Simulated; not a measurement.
# B3As: from a guess to a relaxed structure

Where does this trial cell of B3As go when cell and atoms are let free?

Method: DFT PBE, scalar-relativistic, plane waves, PAW.

### 1 The structure to begin with

Symmetry: Pm-3n, No. 223, cubic system. Conventional cell: a = 4.797 Å, b = 4.797 Å, c = 4.797 Å, α = 90.00°, β = 90.00°, γ = 90.00°. Around B (site symmetry -4m2) lie 2 B at 2.40 Å and 4 As at 2.68 Å. As (site symmetry m-3) has 12 B at 2.68 Å in its first shell of neighbours.

As a file:

```
CELL_PARAMETERS angstrom
4.79748 0.00000 0.00000
0.00000 4.79748 0.00000
0.00000 0.00000 4.79748
ATOMIC_POSITIONS crystal
B 0.25000 0.00000 0.50000
B 0.75000 0.00000 0.50000
B 0.50000 0.25000 0.00000
B 0.50000 0.75000 0.00000
B 0.00000 0.50000 0.25000
B 0.00000 0.50000 0.75000
As 0.00000 0.00000 0.00000
As 0.50000 0.50000 0.50000
```

Recipe of the guess: random cell by space group and Wyckoff sites (Pm-3n, No. 223). The dimensions are guesses.

### 2 The guess as it stands, on a coarse mesh

File input.yaml:

```yaml
crystal:
  lattice:
    - [4.79748151, 0.0, 0.0]
    - [0.0, 4.79748151, 0.0]
    - [0.0, 0.0, 4.79748151]
  atoms:
    - { symbol: B, position: [0.25, 0.0, 0.5] }
    - { symbol: B, position: [0.75, 0.0, 0.5] }
    - { symbol: B, position: [0.5, 0.25, 0.0] }
    - { symbol: B, position: [0.5, 0.75, 0.0] }
    - { symbol: B, position: [0.0, 0.5, 0.25] }
    - { symbol: B, position: [0.0, 0.5, 0.75] }
    - { symbol: As, position: [0.0, 0.0, 0.0] }
    - { symbol: As, position: [0.5, 0.5, 0.5] }
basis:
  ecutwfc: 420
kpoints:
  mp_grid: { grid: [4, 4, 4] }
hamiltonian:
  xc: pbe
scf:
  occupations: { method: gaussian, width: 0.1 }
  lower_state_search: "off"
output:
  forces: true
  stress: true
  eigenvalues: true
```

Run with:

```bash
dft run input.yaml --threads 1 --pin off --max-ram 2560MiB --backend cpu --events-out ev --progress --plain --runs-dir out
```

Output, shortened:

```text
[...]
SCF converged after 6 iterations
Free energy (F): -10629.373719 eV
[...]
E sigma→0 (E₀):  -10629.364528 eV
Entropy (-TS):   -0.018382 eV (-2.298 meV/atom)
Fermi energy:    7.755270 eV
[...]
--- Forces (eV/Å), atoms counted from 1 ---
  atom   1  B     -0.00000000    -0.00000000     0.00000000
  atom   2  B     -0.00000000     0.00000000     0.00000000
  atom   3  B     -0.00000000     0.00000000     0.00000000
  atom   4  B      0.00000000     0.00000000     0.00000000
  atom   5  B      0.00000000     0.00000000     0.00000000
  atom   6  B      0.00000000     0.00000000     0.00000000
  atom   7  As     0.00000000     0.00000000    -0.00000000
  atom   8  As     0.00000000    -0.00000000     0.00000000
[...]
--- Stress (GPa, compression-positive) ---
      -19.624902       0.000000       0.000000
        0.000000     -19.624902       0.000000
        0.000000       0.000000     -19.624902
  P = ⅓ Tr σ = -19.6249 GPa (-196.249 kbar)
--- Band table (eV; the first three rows and the last of 10) ---
[...]
```

It took 5.2 s on 1 thread of Intel Xeon at 2.50GHz (Skylake/Cascade Lake), shared host; peak memory 0.38 GiB.

From the probe: pressure -19.6 GPa, largest force 0.00 eV/Å, gap on this mesh none (metal). A cheap, loose relaxation comes first.

### 3 Rough relaxation on the coarse mesh

Edit input.yaml of step 2 so:

```diff
@@ -27 +27,6 @@
   eigenvalues: true
+relax:
+  adjacent_minimum: "off"
+  f_tol: 0.04
+  max_steps: 70
+  cell: { stress_tol: 0.4 }
```

Run with:

```bash
dft run input.yaml --threads 1 --pin off --max-ram 2560MiB --backend cpu --events-out ev --progress --plain --runs-dir out
```

Output:

```text
Warning: RAYON_NUM_THREADS=1 ignored (pool sized by the plan → 1); use --threads N
Engine: dft, x86_64-unknown-linux-gnu
Pseudopotentials: kind: paw
Pseudopotential: B, paw, valence charge 3, recommended cutoff 420 eV (normal), B.paw
Pseudopotential: As, paw, valence charge 15, recommended cutoff 420 eV (normal), As.paw
Functional definition: PBE
  parameter kappa = 0.804
  parameter beta = 0.06672455060314922
  exchange = pbe_x(kappa = kappa, mu = beta*pi^2/3)
  correlation = pbe_c(beta = beta)
Crystal: 8 atoms, lattice volume = 110.418 Å³
Basis set: ecut = 420 eV, 2109 PW (Γ), exchange–correlation on 72×72×72 points (8 copies of the dense FFT grid, shifted against one another)
Bands: 32, of which v1, the nominal top of the filled ones, is band 24 counted from 1 (23 counted from 0)
Symmetry: 48 space group operations
Space group: Pm-3n (ITA 223), of the structure as read, at distance tolerance 4.8e-5 Å
k-points: 10 of 64
Non-local potential: B, projectors of the file, l = 0: 2, l = 1: 2, l = 2: 1
Non-local potential: As, projectors of the file, l = 0: 2, l = 1: 2, l = 2: 3, l = 3: 1
PAW form: soft (Blöchl's): semilocal exchange-correlation on the pseudo side does not see the compensation charge
PAW one-centre angular grid: B, 110 points (default); XC on 64 Gauss nodes
PAW one-centre angular grid: As, 590 points (default); XC on 64 Gauss nodes
Initial density: superposition of atomic densities (neutral atoms: chi_scale 0, normalization atom), corrected by the library's trained network
Initial wavefunctions: pseudopotential atomic-orbital guess
Functional: x = pbe(κ = 0.804, μ = 0.2195149727645171), c = pbe(β = 0.06672455060314922)
SCF iter   1: F=—  HF=-10629.374426 eV  |F-HF|=—  |Δ(HF+E_count)|=         —  Δρ=1.48e-3  dr2=3.08e-3  ethr=1.77e-3  ⟨swp⟩=4.0  Hψ=1095  notcnv=0
preconditioner: auto → Kerker (q_TF=auto, 2.375 Å⁻¹)  [metal: Δε(μ)=0.115 eV  Ē_g=7.069 eV  σ=0.100 eV  W_gap=0.48  n_scr=26 (ndim 8)  ℏωp=18.7 eV  f_vac=0.000  D(μ)=3.63/eV (n_scr^D=26)]
SCF iter   2: F=—  HF=-10629.373440 eV  |F-HF|=—  |Δ(HF+E_count)|=   9.86e-4  Δρ=8.49e-4  dr2=7.48e-4  ethr=6.42e-6  ⟨swp⟩=2.0  Hψ=487  notcnv=0
SCF iter   3: F=—  HF=-10629.373693 eV  |F-HF|=—  |Δ(HF+E_count)|=   2.53e-4  Δρ=1.33e-4  dr2=1.69e-5  ethr=1.56e-6  ⟨swp⟩=2.0  Hψ=413  notcnv=0
SCF iter   4: F=—  HF=-10629.373717 eV  |F-HF|=—  |Δ(HF+E_count)|=   2.44e-5  Δρ=4.80e-5  dr2=1.19e-6  ethr=3.53e-8  ⟨swp⟩=2.0  Hψ=527  notcnv=0
SCF iter   5: F=—  HF=-10629.373719 eV  |F-HF|=—  |Δ(HF+E_count)|=   1.31e-6  Δρ=1.47e-5  dr2=1.54e-7  ethr=2.48e-9  ⟨swp⟩=2.2  Hψ=511  notcnv=0
SCF iter   6: F=-10629.373719 eV  HF=-10629.373719 eV  |F-HF|=7.46e-10  |Δ(HF+E_count)|=   1.37e-7  Δρ=2.54e-6  dr2=7.58e-9  ethr=2.08e-10  ⟨swp⟩=6.0  Hψ=1027  notcnv=0
SCF 1 converged in 6 iterations: F = -10629.373719 eV  dr2 = 7.58e-9
relax step   1: F+E_penalty+E_count = -10629.37371866 eV  Δ(F+E_penalty+E_count) = +0.000e0 eV  max|allowed force component| = 7.748e-17 eV/Å  Δτ_max = 0.0000 Å  P = -19.625 GPa  Ω = 110.418 Å³  (6 SCF iters, dr2 threshold 1.00e-7 eV, accepted)
Crystal: 8 atoms, lattice volume = 95.044 Å³
Basis set: ecut = 420 eV, 1863 PW (Γ), exchange–correlation on 72×72×72 points (8 copies of the dense FFT grid, shifted against one another)
Initial density: handed on by an earlier stage of this run
Initial wavefunctions: those handed on with the density
iter 1 solved again at ethr=1.13e-4 eV; its pass at ethr=3.10e-3 eV (dr2=5.41e-2 eV) is discarded
SCF iter   1: F=—  HF=-10631.076631 eV  |F-HF|=—  |Δ(HF+E_count)|=         —  Δρ=6.08e-3  dr2=5.51e-2  ethr=1.13e-4  ⟨swp⟩=1.1  Hψ=1680  notcnv=0
preconditioner: auto → Resta (q_TF=auto, 2.435 Å⁻¹)  ε∞=7.8  [insulator: Δε(μ)=0.153 eV  Ē_g=7.755 eV  σ=0.100 eV  W_gap=0.68  n_scr=26 (ndim 8)  ℏωp=20.2 eV  f_vac=0.000  D(μ)=2.45/eV (n_scr^D=18)  ε∞_Penn≈7.8]
SCF iter   2: F=—  HF=-10631.061084 eV  |F-HF|=—  |Δ(HF+E_count)|=   1.55e-2  Δρ=2.71e-3  dr2=1.01e-2  ethr=1.13e-4  ⟨swp⟩=2.0  Hψ=389  notcnv=0
SCF iter   3: F=—  HF=-10631.057855 eV  |F-HF|=—  |Δ(HF+E_count)|=   3.23e-3  Δρ=4.90e-4  dr2=2.19e-4  ethr=2.11e-5  ⟨swp⟩=2.1  Hψ=448  notcnv=0
SCF iter   4: F=—  HF=-10631.057792 eV  |F-HF|=—  |Δ(HF+E_count)|=   6.28e-5  Δρ=2.12e-4  dr2=4.33e-5  ethr=4.55e-7  ⟨swp⟩=2.0  Hψ=544  notcnv=0
SCF iter   5: F=—  HF=-10631.057779 eV  |F-HF|=—  |Δ(HF+E_count)|=   1.31e-5  Δρ=4.19e-5  dr2=1.62e-6  ethr=9.02e-8  ⟨swp⟩=2.7  Hψ=574  notcnv=0
SCF iter   6: F=-10631.057779 eV  HF=-10631.057779 eV  |F-HF|=8.40e-9  |Δ(HF+E_count)|=   3.43e-7  Δρ=5.00e-6  dr2=2.07e-8  ethr=1.67e-9  ⟨swp⟩=5.3  Hψ=1222  notcnv=0
SCF 2 converged in 6 iterations: F = -10631.057779 eV  dr2 = 2.07e-8
relax step   2: F+E_penalty+E_count = -10631.05777892 eV  Δ(F+E_penalty+E_count) = -1.684e0 eV  max|allowed force component| = 1.145e-16 eV/Å  Δτ_max = 0.0000 Å  P = -14.310 GPa  Ω = 95.044 Å³  energy of the carried Pulay correction = +9.646e-3 eV  (6 SCF iters, dr2 threshold 8.00e-7 eV, accepted)
Crystal: 8 atoms, lattice volume = 81.167 Å³
Basis set: ecut = 420 eV, 1575 PW (Γ), exchange–correlation on 72×72×72 points (8 copies of the dense FFT grid, shifted against one another)
iter 1 solved again at ethr=1.12e-4 eV; its pass at ethr=3.10e-3 eV (dr2=5.38e-2 eV) is discarded
SCF iter   1: F=—  HF=-10631.941975 eV  |F-HF|=—  |Δ(HF+E_count)|=         —  Δρ=7.30e-3  dr2=5.50e-2  ethr=1.12e-4  ⟨swp⟩=1.1  Hψ=1689  notcnv=0
preconditioner: auto → Resta (q_TF=auto, 2.500 Å⁻¹)  ε∞=7.4  [insulator: Δε(μ)=0.313 eV  Ē_g=8.638 eV  σ=0.100 eV  W_gap=0.77  n_scr=18 (ndim 8)  ℏωp=21.8 eV  f_vac=0.000  D(μ)=1.97/eV (n_scr^D=18)  ε∞_Penn≈7.4]
SCF iter   2: F=—  HF=-10631.925971 eV  |F-HF|=—  |Δ(HF+E_count)|=   1.60e-2  Δρ=3.18e-3  dr2=9.71e-3  ethr=1.12e-4  ⟨swp⟩=2.2  Hψ=438  notcnv=0
SCF iter   3: F=—  HF=-10631.923181 eV  |F-HF|=—  |Δ(HF+E_count)|=   2.79e-3  Δρ=3.98e-4  dr2=1.01e-4  ethr=2.02e-5  ⟨swp⟩=2.9  Hψ=577  notcnv=0
SCF iter   4: F=—  HF=-10631.923176 eV  |F-HF|=—  |Δ(HF+E_count)|=   5.66e-6  Δρ=1.92e-4  dr2=1.93e-5  ethr=2.10e-7  ⟨swp⟩=2.0  Hψ=557  notcnv=0
SCF iter   5: F=-10631.923178 eV  HF=-10631.923178 eV  |F-HF|=1.75e-8  |Δ(HF+E_count)|=   2.10e-6  Δρ=2.93e-5  dr2=4.44e-7  ethr=1.67e-9  ⟨swp⟩=2.8  Hψ=1231  notcnv=0
SCF 3 converged in 5 iterations: F = -10631.923178 eV  dr2 = 4.44e-7
relax step   3: F+E_penalty+E_count = -10631.92317773 eV  Δ(F+E_penalty+E_count) = -8.654e-1 eV  max|allowed force component| = 1.440e-16 eV/Å  Δτ_max = 0.0000 Å  P = -3.936 GPa  Ω = 81.167 Å³  energy of the carried Pulay correction = +1.969e-2 eV  (5 SCF iters, dr2 threshold 8.00e-7 eV, accepted)
Crystal: 8 atoms, lattice volume = 76.916 Å³
Basis set: ecut = 420 eV, 1503 PW (Γ), exchange–correlation on 72×72×72 points (8 copies of the dense FFT grid, shifted against one another)
iter 1 solved again at ethr=1.94e-5 eV; its pass at ethr=3.10e-3 eV (dr2=9.30e-3 eV) is discarded
SCF iter   1: F=—  HF=-10631.952569 eV  |F-HF|=—  |Δ(HF+E_count)|=         —  Δρ=3.15e-3  dr2=9.51e-3  ethr=1.94e-5  ⟨swp⟩=1.1  Hψ=1619  notcnv=0
preconditioner: auto → Resta (q_TF=auto, 2.522 Å⁻¹)  ε∞=7.2  [insulator: Δε(μ)=0.412 eV  Ē_g=8.991 eV  σ=0.100 eV  W_gap=0.69  n_scr=18 (ndim 8)  ℏωp=22.4 eV  f_vac=0.000  D(μ)=1.97/eV (n_scr^D=18)  ε∞_Penn≈7.2]
SCF iter   2: F=—  HF=-10631.949901 eV  |F-HF|=—  |Δ(HF+E_count)|=   2.67e-3  Δρ=1.45e-3  dr2=1.91e-3  ethr=1.94e-5  ⟨swp⟩=1.9  Hψ=396  notcnv=0
SCF iter   3: F=—  HF=-10631.949344 eV  |F-HF|=—  |Δ(HF+E_count)|=   5.57e-4  Δρ=1.83e-4  dr2=2.02e-5  ethr=3.97e-6  ⟨swp⟩=2.4  Hψ=497  notcnv=0
SCF iter   4: F=—  HF=-10631.949352 eV  |F-HF|=—  |Δ(HF+E_count)|=   8.30e-6  Δρ=7.50e-5  dr2=3.73e-6  ethr=4.21e-8  ⟨swp⟩=2.0  Hψ=553  notcnv=0
SCF iter   5: F=-10631.949351 eV  HF=-10631.949351 eV  |F-HF|=2.37e-7  |Δ(HF+E_count)|=   1.16e-6  Δρ=2.12e-5  dr2=2.86e-7  ethr=1.67e-9  ⟨swp⟩=5.5  Hψ=1278  notcnv=0
the search or the solves at the SCF's close seem to have found levels that the self-consistency loop had missed (the run counts 1). By its estimate they hold under 1e-12 electrons; where the run keeps them, the occupations were computed again with them
SCF 4 converged in 5 iterations: F = -10631.949351 eV  dr2 = 2.86e-7
relax step   4: F+E_penalty+E_count = -10631.94935110 eV  Δ(F+E_penalty+E_count) = -2.617e-2 eV  max|allowed force component| = 1.052e-16 eV/Å  Δτ_max = 0.0000 Å  P = +2.459 GPa  Ω = 76.916 Å³  energy of the carried Pulay correction = +2.306e-2 eV  (5 SCF iters, dr2 threshold 8.00e-7 eV, accepted)
Crystal: 8 atoms, lattice volume = 78.342 Å³
Basis set: ecut = 420 eV, 1551 PW (Γ), exchange–correlation on 72×72×72 points (8 copies of the dense FFT grid, shifted against one another)
iter 1 solved again at ethr=2.23e-6 eV; its pass at ethr=3.10e-3 eV (dr2=1.07e-3 eV) is discarded
SCF iter   1: F=—  HF=-10631.960145 eV  |F-HF|=—  |Δ(HF+E_count)|=         —  Δρ=1.09e-3  dr2=1.20e-3  ethr=2.23e-6  ⟨swp⟩=2.8  Hψ=1602  notcnv=0
preconditioner: auto → Resta (q_TF=auto, 2.514 Å⁻¹)  ε∞=7.2  [insulator: Δε(μ)=0.400 eV  Ē_g=8.891 eV  σ=0.100 eV  W_gap=0.70  n_scr=18 (ndim 8)  ℏωp=22.2 eV  f_vac=0.000  D(μ)=1.90/eV (n_scr^D=18)  ε∞_Penn≈7.2]
SCF iter   2: F=—  HF=-10631.959813 eV  |F-HF|=—  |Δ(HF+E_count)|=   3.33e-4  Δρ=4.93e-4  dr2=2.32e-4  ethr=2.23e-6  ⟨swp⟩=2.2  Hψ=404  notcnv=0
SCF iter   3: F=—  HF=-10631.959761 eV  |F-HF|=—  |Δ(HF+E_count)|=   5.18e-5  Δρ=6.12e-5  dr2=2.37e-6  ethr=4.83e-7  ⟨swp⟩=2.4  Hψ=493  notcnv=0
SCF iter   4: F=-10631.959760 eV  HF=-10631.959760 eV  |F-HF|=1.55e-7  |Δ(HF+E_count)|=   5.41e-7  Δρ=2.63e-5  dr2=4.27e-7  ethr=1.67e-9  ⟨swp⟩=5.4  Hψ=1267  notcnv=0
SCF 5 converged in 4 iterations: F = -10631.959760 eV  dr2 = 4.27e-7
relax step   5: F+E_penalty+E_count = -10631.95976011 eV  Δ(F+E_penalty+E_count) = -1.041e-2 eV  max|allowed force component| = 1.989e-16 eV/Å  Δτ_max = 0.0000 Å  P = +0.158 GPa  Ω = 78.342 Å³  energy of the carried Pulay correction = +2.191e-2 eV  (4 SCF iters, dr2 threshold 8.00e-7 eV, accepted)
Basis set: ecut = 420 eV, 1551 PW (Γ), exchange–correlation on 60×60×60 points (8 copies of the dense FFT grid, shifted against one another)
Initial wavefunctions: pseudopotential atomic-orbital guess (no wavefunctions were taken with the density)
iter 1 solved again at ethr=1.37e-8 eV; its pass at ethr=3.10e-3 eV (dr2=6.59e-6 eV) is discarded
SCF iter   1: F=—  HF=-10631.950875 eV  |F-HF|=—  |Δ(HF+E_count)|=         —  Δρ=2.78e-4  dr2=6.40e-6  ethr=1.37e-8  ⟨swp⟩=3.1  Hψ=1924  notcnv=0
preconditioner: auto → Resta (q_TF=auto, 2.514 Å⁻¹)  ε∞=7.2  [insulator: Δε(μ)=0.403 eV  Ē_g=8.887 eV  σ=0.100 eV  W_gap=0.70  n_scr=18 (ndim 8)  ℏωp=22.2 eV  f_vac=0.000  D(μ)=1.91/eV (n_scr^D=18)  ε∞_Penn≈7.2]
SCF iter   2: F=—  HF=-10631.950936 eV  |F-HF|=—  |Δ(HF+E_count)|=   6.11e-5  Δρ=1.54e-4  dr2=2.91e-6  ethr=1.33e-8  ⟨swp⟩=2.0  Hψ=556  notcnv=0
SCF iter   3: F=—  HF=-10631.950949 eV  |F-HF|=—  |Δ(HF+E_count)|=   1.34e-5  Δρ=5.13e-5  dr2=3.42e-7  ethr=6.06e-9  ⟨swp⟩=2.0  Hψ=450  notcnv=0
SCF iter   4: F=—  HF=-10631.950951 eV  |F-HF|=—  |Δ(HF+E_count)|=   1.32e-6  Δρ=4.85e-6  dr2=7.26e-9  ethr=7.14e-10  ⟨swp⟩=2.0  Hψ=554  notcnv=0
SCF iter   5: F=-10631.950951 eV  HF=-10631.950951 eV  |F-HF|=7.28e-12  |Δ(HF+E_count)|=  2.76e-10  Δρ=2.94e-7  dr2=3.19e-11  ethr=1.07e-11  ⟨swp⟩=3.3  Hψ=856  notcnv=0
SCF 6 converged in 5 iterations: F = -10631.950951 eV  dr2 = 3.19e-11
relax step   6: F+E_penalty+E_count = -10631.95095070 eV  Δ(F+E_penalty+E_count) = +8.809e-3 eV  max|allowed force component| = 2.348e-16 eV/Å  Δτ_max = 0.0000 Å  P = +0.033 GPa  Ω = 78.342 Å³  stress off target by 3.31e-2 GPa  SCF on the basis re-selected at this cell (its energy is not comparable with the rows above)  (5 SCF iters)
basis re-selected at this cell: Δ(F+E_penalty+E_count) = +8.809e-3 eV, ΔP = -0.125 GPa vs the last step (what re-selecting the basis moved, of the pressure what is left beyond the Pulay correction that the steps carried, after the strain that the cell walked since its last selection, with what the two solves' SCF thresholds leave and, on support functions, any second-order correction that the steps lacked; it is no measure of the basis error at this ecutwfc). The dense FFT grid was sized anew with the basis: this SCF ran on 30×30×30 points, the steps before it on 36×36×36, so part of this shift can come from that change (see relax.cell in the input reference). This SCF's stress stands 3.31e-2 GPa from its target on what of the cell is left free (relax.cell.stress_tol is 4.00e-1 GPa) and its largest allowed force component is 2.35e-16 eV/Å (relax.f_tol is 4.00e-2 eV/Å): within both
SCF converged after 5 iterations
Free energy (F): -10631.950951 eV
Harris-Foulkes:  -10631.950951 eV  (|F-HF|=7.28e-12)
Internal energy: -10631.941401 eV  (E = F + TS)
E sigma→0 (E₀):  -10631.946176 eV
Entropy (-TS):   -0.009549 eV (-1.194 meV/atom)
Fermi energy:    12.701557 eV
--- Per-component energies (eV) ---
  E_band       = -316.177126
  E_kinetic    = 456.638303
  E_local      = -3391.376004  (includes V_loc(G=0)·N_el)
  E_nonlocal   = -1257.063711
  E_hartree    = 1903.276800
  E_xc         = -343.198859
  E_vxc        = -377.393076  (∫ρ·V_xc dr)
  E_paw        = -4142.118134  (= ΣΔE_a)
  E_vpaw       = 446.463614  (= ΣTr[D̂ρ^β])
  E_aug_tail   = 0.000000  (compensation charges beyond the density's cutoff)
  E_ewald      = -3858.099797
  E_smearing   = -0.009549  (= −TS)
  E_closure    = 0.000000  (closes the sum)
  Σ components = -10631.950951   (vs F -10631.950951, Δ=0.00e0)
--- Forces (eV/Å), atoms counted from 1 ---
  atom   1  B      0.00000000     0.00000000    -0.00000000
  atom   2  B      0.00000000    -0.00000000     0.00000000
  atom   3  B      0.00000000     0.00000000    -0.00000000
  atom   4  B     -0.00000000    -0.00000000     0.00000000
  atom   5  B      0.00000000    -0.00000000    -0.00000000
  atom   6  B     -0.00000000     0.00000000     0.00000000
  atom   7  As     0.00000000     0.00000000     0.00000000
  atom   8  As    -0.00000000     0.00000000    -0.00000000
  max |Σ_I F_I| component: 6.48e-17 eV/Å
--- Stress (GPa, compression-positive) ---
        0.033090       0.000000      -0.000000
        0.000000       0.033090       0.000000
       -0.000000       0.000000       0.033090
  P = ⅓ Tr σ = 0.0331 GPa (0.331 kbar)
--- Band table (eV; the first three rows and the last of 10) ---
  k-point 0: bands = ["-24.1992", "-24.1992", "-24.1964", "-24.1964", "-24.1964", "-24.1958", "-24.1958", "-24.1915", "-24.1915", "-24.1915", "-4.1042", "0.5450", "3.9227", "3.9227", "3.9227", "4.6102", "4.6102", "9.4783", "9.4783", "9.4783", "9.6068", "9.6068", "9.7268", "11.8372", "11.8372", "11.8372", "12.3347", "12.3347", "12.3347", "13.9142", "16.2079", "16.2079"]
  k-point 1: bands = ["-24.1987", "-24.1982", "-24.1963", "-24.1959", "-24.1958", "-24.1958", "-24.1957", "-24.1923", "-24.1923", "-24.1922", "-3.6665", "-0.5098", "2.9972", "4.3704", "4.3704", "4.9645", "6.4231", "7.5549", "7.8185", "7.8185", "8.3600", "10.0090", "11.7065", "11.7065", "12.2555", "12.7921", "13.5009", "14.4903", "14.5565", "14.5565", "15.1283", "15.1283"]
  k-point 2: bands = ["-24.1975", "-24.1975", "-24.1965", "-24.1965", "-24.1942", "-24.1942", "-24.1940", "-24.1940", "-24.1940", "-24.1940", "-2.3867", "-2.3867", "4.0720", "4.0720", "5.4767", "5.4767", "5.9696", "5.9696", "6.1910", "6.1910", "10.9841", "10.9841", "12.7390", "12.7390", "12.7982", "12.7982", "12.8559", "12.8559", "13.4557", "13.4557", "16.9277", "16.9277"]
  k-point 9: bands = ["-24.1961", "-24.1961", "-24.1961", "-24.1961", "-24.1942", "-24.1942", "-24.1942", "-24.1942", "-24.1942", "-24.1942", "-0.6033", "-0.6033", "2.4506", "2.4506", "2.4506", "2.4506", "2.4506", "2.4506", "14.9701", "14.9701", "14.9701", "14.9701", "14.9701", "14.9701", "15.0530", "15.0530", "15.0530", "15.0530", "15.4383", "15.4383", "15.8782", "15.8782"]
--- Relaxed structure (5 steps of the walk, 5 accepted, 1 SCFs on fresh bases) ---
  F+E_penalty+E_count = -10631.95095070 eV   max|allowed force component| = 2.348e-16 eV/Å   (the final SCF, on the basis selected at the relaxed cell)
  cell:  # Å, volume = 78.3418 Å³
    - [4.278889968521808, -4.778713674510828e-33, -4.1086505480261036e-33]
    - [-6.700631264847259e-34, 4.278889968521808, 0.0]
    - [-4.108650548026103e-33, 0.0, 4.278889968521809]
  atoms:
    - { symbol: B, position: [0.25, 4.3448170150302515e-34, 0.5] }
    - { symbol: B, position: [0.7500000000000001, -4.629174625253595e-34, 0.5] }
    - { symbol: B, position: [0.5, 0.25, 1.4636053467377599e-36] }
    - { symbol: B, position: [0.5, 0.7500000000000001, 6.168051104109351e-35] }
    - { symbol: B, position: [-4.7671717008031635e-35, 0.5, 0.25] }
    - { symbol: B, position: [1.7981437117064543e-34, 0.5, 0.7499999999999999] }
    - { symbol: As, position: [-1.1541573591418185e-34, 4.307181448971279e-35, 1.3172448120640315e-35] }
    - { symbol: As, position: [0.5, 0.5, 0.5] }
```

It took 29 s on 1 thread of Intel Xeon at 2.50GHz (Skylake/Cascade Lake), shared host; peak memory 0.4 GiB.

Step by step:

| step | E - E(step 1) (eV/cell) | largest force component (eV/Å) | pressure (GPa) | volume (Å³) |
| --- | --- | --- | --- | --- |
| 1 | 0.0000 | 0.0000 | -19.62 | 110.42 |
| 2 | -1.6841 | 0.0000 | -14.31 | 95.04 |
| 3 | -2.5495 | 0.0000 | -3.94 | 81.17 |
| 4 | -2.5756 | 0.0000 | 2.46 | 76.92 |
| 5 | -2.5860 | 0.0000 | 0.16 | 78.34 |
| 6 | -2.5772 | 0.0000 | 0.03 | 78.34 |

Step 1 is the start. Step 6 repeats the geometry before it on a plane-wave basis chosen anew for that cell, so its energy need not be comparable with the rows above.

|  | before | after | change |
| --- | --- | --- | --- |
| a (Å) | 4.797 | 4.279 | -10.8 % |
| b (Å) | 4.797 | 4.279 | -10.8 % |
| c (Å) | 4.797 | 4.279 | -10.8 % |
| volume (Å³/atom) | 13.80 | 9.79 | -29.0 % |
| shortest distance (Å) | 2.399 | 2.139 | -10.8 % |
| space group (0.01 Å) | Pm-3n | Pm-3n | same |

The run keeps the 48 symmetry operations of the start, so it could not have lowered the symmetry.

[end of part 1 of 2]
